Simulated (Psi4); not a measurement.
# SiH3O4 (SMILES [O][Si](O)(O)O): UHSE06/6-31G(d) (spherical functions)

Aim: the vertical ionisation energy of SiH3O4 at UHSE06/6-31G* (spherical functions), from 2 runs. 

Program for the calculation: Psi4 1.11.

1 further run of the same task is left out (it didn't finish).

## (1) Starting point

SiH3O4: 8 atoms, total charge 0, spin state doublet. As SMILES, `[O][Si](O)(O)O`. The shape is that of a PBE0-D4/def2-TZVP optimisation. This is one conformer, not always the lowest.

Bond lengths: O1–Si2 1.656 Å, Si2–O3 1.631 Å, Si2–O4 1.622 Å, Si2–O5 1.624 Å, O3–H6 0.959 Å, O4–H7 0.959 Å, O5–H8 0.958 Å. Angles: O1–Si2–O3 102.2°, O1–Si2–O4 107.0°, O1–Si2–O5 116.5°, O3–Si2–O4 116.6°, O3–Si2–O5 108.2°, O4–Si2–O5 106.6°, Si2–O3–H6 117.6°, Si2–O4–H7 116.9°, Si2–O5–H8 118.2°.

## (2) A single-point energy at UHSE06/6-31G(d) (spherical functions)

job.py reads:

```python
import psi4

psi4.set_memory('2200 MB')
psi4.set_num_threads(1)
psi4.core.set_output_file('psi4.out', False)

m = psi4.geometry("""
0 2
O     -2.67887575     0.46827413     2.25444327
Si    -0.37000838     0.11092692     0.17196508
O      2.11101305    -0.12717857     1.98383449
O     -0.47224256     2.53053225    -1.70585577
O     -0.50323407    -2.38766896    -1.60570029
H      2.40259779     1.19619664     3.18740105
H     -0.17763426     2.21683772    -3.46537977
H     -0.31180481    -4.00773117    -0.82070806
units bohr
symmetry c1
no_reorient
no_com
""")

psi4.set_options({
    'reference': 'uks',
    'puream': True,
    'e_convergence': 1e-09,
    'd_convergence': 1e-08,
    'scf_type': 'pk',
    'dft_radial_points': 99,
    'dft_spherical_points': 590,
    'maxiter': 100,
})

e_tot, wfn = psi4.energy('hse06/6-31G*', molecule=m, return_wfn=True)
print(f'hse06/6-31G* energy: {e_tot:.10f} Eh')
```

Started as:

```
python job.py
```

psi4.out:

```text
[...]
  Running in c1 symmetry.
[...]
  Nuclear repulsion =  257.364163324537003
[...]
  Multiplicity = 2
[...]
  Nalpha       = 25
  Nbeta        = 24
[...]
    Number of basis functions: 80
[...]
   @UKS iter   1:  -591.49522356592433   -3.66288e-01   1.22744e-02 DIIS/ADIIS
[...]
   @UKS iter  19:  -591.86070203009956   -3.97904e-12   5.14638e-09 DIIS
[...]
   @S^2 Observed:                7.530123537E-01
[...]
    Orbital Energies [Eh]
    ---------------------
    Alpha Occupied:
       1A    -66.313309     2A    -19.255346     3A    -19.224620
       4A    -19.216862     5A    -19.215943     6A     -5.376011
       7A     -3.710661     8A     -3.710513     9A     -3.709996
      10A     -1.059231    11A     -1.026704    12A     -1.018934
      13A     -0.992412    14A     -0.592544    15A     -0.541531
      16A     -0.536551    17A     -0.442102    18A     -0.420479
      19A     -0.392171    20A     -0.378542    21A     -0.372690
      22A     -0.351760    23A     -0.350241    24A     -0.329986
      25A     -0.320080
    Alpha Virtual:
[...]
  @UKS Final Energy:  -591.86070203009956
   => Energetics <=
    Nuclear Repulsion Energy =            257.3641633245370031
    One-Electron Energy =               -1330.2461683848400753
    Two-Electron Energy =                 524.3414884205390081
    DFT Exchange-Correlation Energy =     -43.3201853903354603
    Empirical Dispersion Energy =           0.0000000000000000
    VV10 Nonlocal Energy =                  0.0000000000000000
    Total Energy =                       -591.8607020300995600
[...]
 Multipole Moments:
 ------------------------------------------------------------------------------------
     Multipole            Electronic (a.u.)      Nuclear  (a.u.)        Total (a.u.)
 ------------------------------------------------------------------------------------
 L = 1.  Multiply by 2.5417464519 to convert [e a0] to [Debye]
 Dipole X            :         16.2027410          -15.6136732            0.5890677
 Dipole Y            :         -5.0789386            4.8299509           -0.2489877
 Dipole Z            :         -8.9066304            8.7225979           -0.1840325
 Magnitude           :                                                    0.6654800
[...]
```

The script printed:

```text
hse06/6-31G* energy: -591.8607020301 Eh
```

Run time: 48 s. Hardware: 1 thread of Intel Xeon 6975P-C (Granite Rapids), shared host; peak memory 1.2 GiB.

## (3) The singlet cation, same level

calc.py reads:

```python
import psi4

psi4.set_memory(2200000000)
psi4.set_num_threads(1)
psi4.set_output_file('psi4.out', False)

geom = psi4.geometry("""
1 1
O     -1.417600     0.247800     1.193000
Si    -0.195800     0.058700     0.091000
O      1.117100    -0.067300     1.049800
O     -0.249900     1.339100    -0.902700
O     -0.266300    -1.263500    -0.849700
H      1.271400     0.633000     1.686700
H     -0.094000     1.173100    -1.833800
H     -0.165000    -2.120800    -0.434300
symmetry c1
""")

options = {'puream': True, 'e_convergence': 1e-09, 'd_convergence': 1e-08, 'scf_type': 'pk', 'dft_radial_points': 99, 'dft_spherical_points': 590}
psi4.set_options(options)

e, wfn = psi4.energy("hse06/6-31G*", return_wfn=True)
psi4.oeprop(wfn, "DIPOLE", "WIBERG_LOWDIN_INDICES", "MAYER_INDICES")
print('E =', round(e, 9))
for k, v in sorted(psi4.core.scalar_variables().items()):
    print(f'{k:45s} {v:18.10f}')
```

Started as:

```
python calc.py
```

psi4.out:

```text
[...]
  Running in c1 symmetry.
[...]
  Nuclear repulsion =  257.364163159559894
[...]
  Multiplicity = 1
[...]
  Nalpha       = 24
  Nbeta        = 24
[...]
    Number of basis functions: 80
[...]
   @RKS iter   1:  -591.05320389213875    7.57315e-02   1.15629e-02 ADIIS/DIIS
[...]
   @RKS iter  21:  -591.39953797404587   -1.02318e-12   1.88657e-09 DIIS
[...]
    Orbital Energies [Eh]
    ---------------------
    Doubly Occupied:
       1A    -66.580888     2A    -19.573436     3A    -19.532378
       4A    -19.492371     5A    -19.469706     6A     -5.643371
       7A     -3.978300     8A     -3.977645     9A     -3.977439
      10A     -1.331815    11A     -1.293905    12A     -1.267497
      13A     -1.251639    14A     -0.854646    15A     -0.805321
      16A     -0.782999    17A     -0.704740    18A     -0.671803
      19A     -0.637217    20A     -0.632031    21A     -0.622868
      22A     -0.606227    23A     -0.601935    24A     -0.571165
[...]
  @RKS Final Energy:  -591.39953797404587
   => Energetics <=
    Nuclear Repulsion Energy =            257.3641631595598938
    One-Electron Energy =               -1317.0019185251642284
    Two-Electron Energy =                 511.1820383105608698
    DFT Exchange-Correlation Energy =     -42.9438209190023770
    Empirical Dispersion Energy =           0.0000000000000000
    VV10 Nonlocal Energy =                  0.0000000000000000
    Total Energy =                       -591.3995379740458702
[...]
 Multipole Moments:
 ------------------------------------------------------------------------------------
     Multipole            Electronic (a.u.)      Nuclear  (a.u.)        Total (a.u.)
 ------------------------------------------------------------------------------------
 L = 1.  Multiply by 2.5417464519 to convert [e a0] to [Debye]
 Dipole X            :         -0.7529419            1.4672624            0.7143205
 Dipole Y            :          0.3414574           -0.4553827           -0.1139253
 Dipole Z            :          0.9452749           -0.8352359            0.1100390
 Magnitude           :                                                    0.7316702
[...]
```

Standard output:

```text
E = -591.399537974
CURRENT ENERGY                                   -591.3995379740
CURRENT REFERENCE ENERGY                         -591.3995379740
DD SOLVATION ENERGY                                 0.0000000000
DFT FUNCTIONAL TOTAL ENERGY                      -591.3995379740
DFT TOTAL ENERGY                                 -591.3995379740
DFT VV10 ENERGY                                     0.0000000000
DFT XC ENERGY                                     -42.9438209190
GRID ELECTRONS ALPHA                               23.9999997569
GRID ELECTRONS BETA                                23.9999997569
GRID ELECTRONS TOTAL                               47.9999995138
NUCLEAR REPULSION ENERGY                          257.3641631596
ONE-ELECTRON ENERGY                             -1317.0019185252
PCM POLARIZATION ENERGY                             0.0000000000
PE ENERGY                                           0.0000000000
SCF ITERATION ENERGY                             -591.3995379740
SCF ITERATIONS                                     21.0000000000
SCF TOTAL ENERGY                                 -591.3995379740
TWO-ELECTRON ENERGY                               511.1820383106
XC GRID RADIAL POINTS                              99.0000000000
XC GRID SPHERICAL POINTS                          590.0000000000
XC GRID TOTAL POINTS                           445465.0000000000
```

It took 42 s on 1 thread of Intel Xeon 6975P-C (Granite Rapids), shared host; peak memory 1.2 GiB.

## (4) Summary of results

At UHSE06/6-31G* (spherical functions):

| quantity | value |
| --- | --- |
| doublet SiH3O4: total energy | -591.86070 Eh |
| doublet SiH3O4: dipole moment | 1.69 D |
| doublet SiH3O4: HOMO energy (highest over α and β) | -8.30 eV |
| doublet SiH3O4: LUMO energy (lowest over α and β) | -4.64 eV |
| doublet SiH3O4: ⟨S²⟩ | 0.753 |
| singlet cation: total energy | -591.39954 Eh |
| singlet cation: HOMO energy | -15.54 eV |
| singlet cation: LUMO energy | -14.76 eV |
| singlet cation: HOMO–LUMO gap | 0.78 eV |
| vertical ionisation energy (to the singlet cation) | 12.549 eV |

**Reading.** Removing an electron at fixed nuclei costs 12.55 eV (289 kcal/mol). Only the singlet of the ionised species was computed; a triplet could lie lower.
